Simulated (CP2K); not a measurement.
# BLYP-D3(BJ)/DZVP-MOLOPT-SR-GTH (core potential) run of AlSiH5O2 (SMILES O[SiH2][O][AlH2])

Aim: the vertical ionisation energy of AlSiH5O2 at BLYP-D3(BJ)/DZVP-MOLOPT-SR-GTH (core potential), from 2 runs. 

Program for the calculation: CP2K 2026.2.

1 further run of the same task is left out (set aside as unsound or not needed). Runs told in other sessions of the task aren't counted.

**1. The system as given**

The species is AlSiH5O2 (9 atoms), meant as a singlet with charge 0. SMILES: `O[SiH2][O][AlH2]`. Geometry: relaxed at PBE0-D4/def2-TZVP. This is one conformer, not always the lowest.

Bond lengths: O1–Si2 1.642 Å, Si2–O3 1.619 Å, O3–Al4 1.683 Å, O1–H5 0.958 Å, Si2–H6 1.480 Å, Si2–H7 1.487 Å, Al4–H8 1.580 Å, Al4–H9 1.579 Å. Some angles: O1–Si2–O3 112.5°, Si2–O3–Al4 173.6°, O1–Si2–H6 104.7°, O1–Si2–H7 110.2°, O3–Si2–H6 110.1°, O3–Si2–H7 107.6°, Si2–O1–H5 117.9°, O3–Al4–H8 117.8°, O3–Al4–H9 118.1°, H6–Si2–H7 111.8°.

**2. A single-point energy at BLYP-D3(BJ)/DZVP-MOLOPT-SR-GTH (core potential)**

run.inp

```
&GLOBAL
 PROJECT_NAME run
 RUN_TYPE ENERGY
 PRINT_LEVEL MEDIUM
&END GLOBAL

&FORCE_EVAL
 METHOD QUICKSTEP
 &DFT
  BASIS_SET_FILE_NAME BASIS_MOLOPT
  POTENTIAL_FILE_NAME GTH_POTENTIALS
  &QS
   METHOD GPW
   EPS_DEFAULT 1.0E-10
  &END QS
  &MGRID
   CUTOFF 400
   REL_CUTOFF 50
   NGRIDS 4
  &END MGRID
  &POISSON
   PERIODIC NONE
   POISSON_SOLVER MULTIPOLE
  &END POISSON
  &SCF
   SCF_GUESS ATOMIC
   EPS_SCF 1.0E-06
   MAX_SCF 100
   ADDED_MOS 5
   &DIAGONALIZATION
    ALGORITHM STANDARD
   &END DIAGONALIZATION
   &MIXING
    METHOD BROYDEN_MIXING
    ALPHA 0.3
    NBUFFER 8
   &END MIXING
  &END SCF
  &XC
   &XC_FUNCTIONAL BLYP
   &END XC_FUNCTIONAL
   &VDW_POTENTIAL
    POTENTIAL_TYPE PAIR_POTENTIAL
    &PAIR_POTENTIAL
     TYPE DFTD3(BJ)
     PARAMETER_FILE_NAME dftd3.dat
     REFERENCE_FUNCTIONAL BLYP
     R_CUTOFF 15
    &END PAIR_POTENTIAL
   &END VDW_POTENTIAL
  &END XC
  &PRINT
   &MOMENTS
    PERIODIC F
    REFERENCE COM
    MAX_MOMENT 1
   &END MOMENTS
   &MO ON
    ENERGIES T
    OCCUPATION_NUMBERS T
    NDIGITS 6
    &EACH
     QS_SCF 0
    &END EACH
    ADD_LAST NUMERIC
   &END MO
   &HIRSHFELD OFF
   &END HIRSHFELD
  &END PRINT
 &END DFT
 &SUBSYS
  &CELL
   ABC 10.4 11.7 9.5
   PERIODIC NONE
  &END CELL
  &COORD
   O      4.442500     8.180000     3.493800
   Si     5.410600     7.547300     4.658900
   O      5.488400     5.931700     4.589700
   Al     5.563300     4.270100     4.331400
   H      3.496800     8.056400     3.581100
   H      6.743700     8.133400     4.397000
   H      4.900300     7.915500     6.006200
   H      4.278100     3.554900     3.755200
   H      6.903200     3.520000     4.697400
  &END COORD
  &KIND O
   BASIS_SET DZVP-MOLOPT-SR-GTH-q6
   POTENTIAL GTH-BLYP-q6
  &END KIND
  &KIND Si
   BASIS_SET DZVP-MOLOPT-SR-GTH-q4
   POTENTIAL GTH-BLYP-q4
  &END KIND
  &KIND Al
   BASIS_SET DZVP-MOLOPT-SR-GTH-q3
   POTENTIAL GTH-BLYP-q3
  &END KIND
  &KIND H
   BASIS_SET DZVP-MOLOPT-SR-GTH-q1
   POTENTIAL GTH-BLYP-q1
  &END KIND
 &END SUBSYS
&END FORCE_EVAL
```

Started as:

```
$ OMP_NUM_THREADS=1 cp2k.psmp -i run.inp -o run.out
```

The log of the run:

```text
CP2K| version string:                                       CP2K version 2026.2
[...]
 GLOBAL| Method name                                                        CP2K
[...]
 GLOBAL| Run type                                                         ENERGY
[...]
 DFT| Spin restricted Kohn-Sham (RKS) calculation                            RKS
 DFT| Multiplicity                                                             1
[...]
 DFT| Charge                                                                   0
[...]
 FUNCTIONAL| BECKE88:
 FUNCTIONAL| LYP:
[...]
 QS| Method:                                                                 GPW
[...]
 QS| Density cutoff [a.u.]:                                                200.0
[...]
 QS| Relative density cutoff [a.u.]:                                        25.0
[...]
                             - Atoms:                                          9
[...]
                             - Spherical basis functions:                     77
[...]
 Number of electrons:                                                         24
[...]
     1 NoMix/Diag. 0.30E+00    1.0     1.25447805       -40.2665765475 -4.03E+01
[...]
    26 Broy./Diag. 0.30E+00    1.3     0.00000058       -41.0367197226 -8.00E-07
  *** SCF run converged in    26 steps ***
[...]
  Overlap energy of the core charge distribution:               0.00000006966927
  Self energy of the core charge distribution:               -106.39159465106270
  Core Hamiltonian energy:                                     30.08902949153818
  Hartree energy:                                              46.11611300957606
  Exchange-correlation energy:                                -10.83796329924476
  Dispersion energy:                                           -0.01230434310295
  Total energy:                                               -41.03671972262689
[...]
                     Mulliken Population Analysis
 #  Atom  Element  Kind  Atomic population                           Net charge
       1     O        1          6.386518                             -0.386518
       2     Si       2          3.610303                              0.389697
       3     O        1          6.534099                             -0.534099
       4     Al       3          2.780664                              0.219336
       5     H        4          0.856506                              0.143494
       6     H        4          0.965888                              0.034112
       7     H        4          0.969787                              0.030213
       8     H        4          0.948525                              0.051475
       9     H        4          0.947711                              0.052289
 # Total charge                             24.000000                 -0.000000
[...]
  Dipole moment [Debye]
    X= -0.9589252E+00 Y= -0.1052915E+01 Z=  0.4564686E+00  Total=      1.4955036
 ENERGY| Total FORCE_EVAL ( QS ) energy [hartree]            -41.036719722626891
[...]
```

It took 34 s on 1 thread of Arm Neoverse V2, shared host; peak memory 1.6 GiB.

**3. The doublet cation**

molecule.xyz

```xyz
9

O     -0.795100     1.829400    -0.898200
Si     0.173000     1.196700     0.266900
O      0.250800    -0.418900     0.197700
Al     0.325700    -2.080500    -0.060600
H     -1.740800     1.705800    -0.810900
H      1.506100     1.782800     0.005000
H     -0.337300     1.564900     1.614200
H     -0.959500    -2.795700    -0.636800
H      1.665600    -2.830600     0.305400
```

run.inp

```
&GLOBAL
 PROJECT run
 RUN_TYPE ENERGY
 PRINT_LEVEL MEDIUM
&END
&FORCE_EVAL
 METHOD QUICKSTEP
 &DFT
  BASIS_SET_FILE_NAME BASIS_MOLOPT
  POTENTIAL_FILE_NAME GTH_POTENTIALS
  CHARGE 1
  MULTIPLICITY 2
  LSD T
  &QS
   METHOD GPW
   EPS_DEFAULT 1.0E-10
  &END
  &MGRID
   CUTOFF 400
   REL_CUTOFF 50
   NGRIDS 4
  &END
  &POISSON
   PERIODIC NONE
   POISSON_SOLVER MULTIPOLE
  &END
  &SCF
   SCF_GUESS ATOMIC
   EPS_SCF 1.0E-05
   MAX_SCF 40
   &OT
    MINIMIZER DIIS
    PRECONDITIONER FULL_ALL
   &END
   &OUTER_SCF
    EPS_SCF 1.0E-05
    MAX_SCF 2
   &END
  &END
  &XC
   &XC_FUNCTIONAL BLYP
   &END
   &VDW_POTENTIAL
    POTENTIAL_TYPE PAIR_POTENTIAL
    &PAIR_POTENTIAL
     TYPE DFTD3(BJ)
     PARAMETER_FILE_NAME dftd3.dat
     REFERENCE_FUNCTIONAL BLYP
     R_CUTOFF 15
    &END
   &END
  &END
  &PRINT
   &MOMENTS
    PERIODIC F
    REFERENCE COM
    MAX_MOMENT 1
   &END
   &MO_CUBES
    NLUMO 2
    NHOMO -1
    WRITE_CUBE F
   &END
   &HIRSHFELD OFF
   &END
  &END
 &END
 &SUBSYS
  &CELL
   ABC 10.4 11.7 9.5
   PERIODIC NONE
  &END
  &TOPOLOGY
   COORD_FILE_NAME molecule.xyz
   COORD_FILE_FORMAT XYZ
   &CENTER_COORDINATES
   &END
  &END
  &KIND O
   BASIS_SET DZVP-MOLOPT-SR-GTH-q6
   POTENTIAL GTH-BLYP-q6
  &END
  &KIND Si
   BASIS_SET DZVP-MOLOPT-SR-GTH-q4
   POTENTIAL GTH-BLYP-q4
  &END
  &KIND Al
   BASIS_SET DZVP-MOLOPT-SR-GTH-q3
   POTENTIAL GTH-BLYP-q3
  &END
  &KIND H
   BASIS_SET DZVP-MOLOPT-SR-GTH-q1
   POTENTIAL GTH-BLYP-q1
  &END
 &END
&END
```

Started as:

```
$ OMP_NUM_THREADS=1 cp2k.psmp run.inp > run.out
```

The log of the run, cut to the lines that bear on the results:

```text
CP2K| version string:                                       CP2K version 2026.2
[...]
 GLOBAL| Method name                                                        CP2K
[...]
 GLOBAL| Run type                                                         ENERGY
[...]
 DFT| Spin unrestricted (spin-polarized) Kohn-Sham calculation               UKS
 DFT| Multiplicity                                                             2
[...]
 DFT| Charge                                                                   1
[...]
 FUNCTIONAL| BECKE88:
 FUNCTIONAL| LYP:
[...]
 QS| Method:                                                                 GPW
[...]
 QS| Density cutoff [a.u.]:                                                200.0
[...]
 QS| Relative density cutoff [a.u.]:                                        25.0
[...]
                             - Atoms:                                          9
[...]
                             - Spherical basis functions:                     77
[...]
 Number of electrons:                                                         12
[...]
     1 OT DIIS     0.15E+00    1.9     0.13186633       -37.5549171623 -3.76E+01
[...]
     6 OT DIIS     0.15E+00    2.1     0.00000677       -40.6858680199 -5.21E-08
  *** SCF run converged in     6 steps ***
[...]
  Overlap energy of the core charge distribution:               0.00000006966927
  Self energy of the core charge distribution:               -106.39159465106270
  Core Hamiltonian energy:                                     29.77492660578665
  Hartree energy:                                              46.45002632257921
  Exchange-correlation energy:                                -10.50692202378914
  Dispersion energy:                                           -0.01230434310295
  Total energy:                                               -40.68586801991967
[...]
                     Mulliken Population Analysis
 #  Atom  Element  Kind  Atomic population (alpha,beta) Net charge  Spin moment
       1     O        1         3.210470     3.066297    -0.276767     0.144173
       2     Si       2         1.725743     1.686565     0.587692     0.039178
       3     O        1         3.332302     3.117476    -0.449778     0.214826
[...]
  Dipole moment [Debye]
    X= -0.2935878E+00 Y= -0.3459518E+01 Z=  0.9462648E+00  Total=      3.5985940
[...]
 HOMO - LUMO gap [eV] :    0.270771
 ENERGY| Total FORCE_EVAL ( QS ) energy [hartree]            -40.685868019919674
[...]
```

It took 1.7 min on 1 thread of Arm Neoverse V2, shared host; peak memory 1.1 GiB.

**4. Outcome**

Level: BLYP-D3(BJ)/DZVP-MOLOPT-SR-GTH (core potential).

| quantity | value |
| --- | --- |
| singlet AlSiH5O2: total energy | -41.03672 Eh |
| singlet AlSiH5O2: dipole moment | 1.50 D |
| singlet AlSiH5O2: HOMO energy | -6.79 eV |
| singlet AlSiH5O2: LUMO energy | -1.59 eV |
| singlet AlSiH5O2: HOMO–LUMO gap | 5.21 eV |
| singlet AlSiH5O2: dispersion energy | -32.31 kJ/mol |
| doublet cation: total energy | -40.68587 Eh |
| doublet cation: HOMO energy (highest over α and β) | -12.55 eV |
| doublet cation: LUMO energy (lowest over α and β) | -12.28 eV |
| doublet cation: dispersion energy | -32.31 kJ/mol |
| doublet cation: ⟨S²⟩ | 0.755 |
| vertical ionisation energy (to the doublet cation) | 9.547 eV |

**Reading.** Removing an electron at fixed nuclei costs 9.55 eV (220 kcal/mol). −ε(HOMO) before ionisation, 6.79 eV, is 2.75 eV below this ionisation energy.
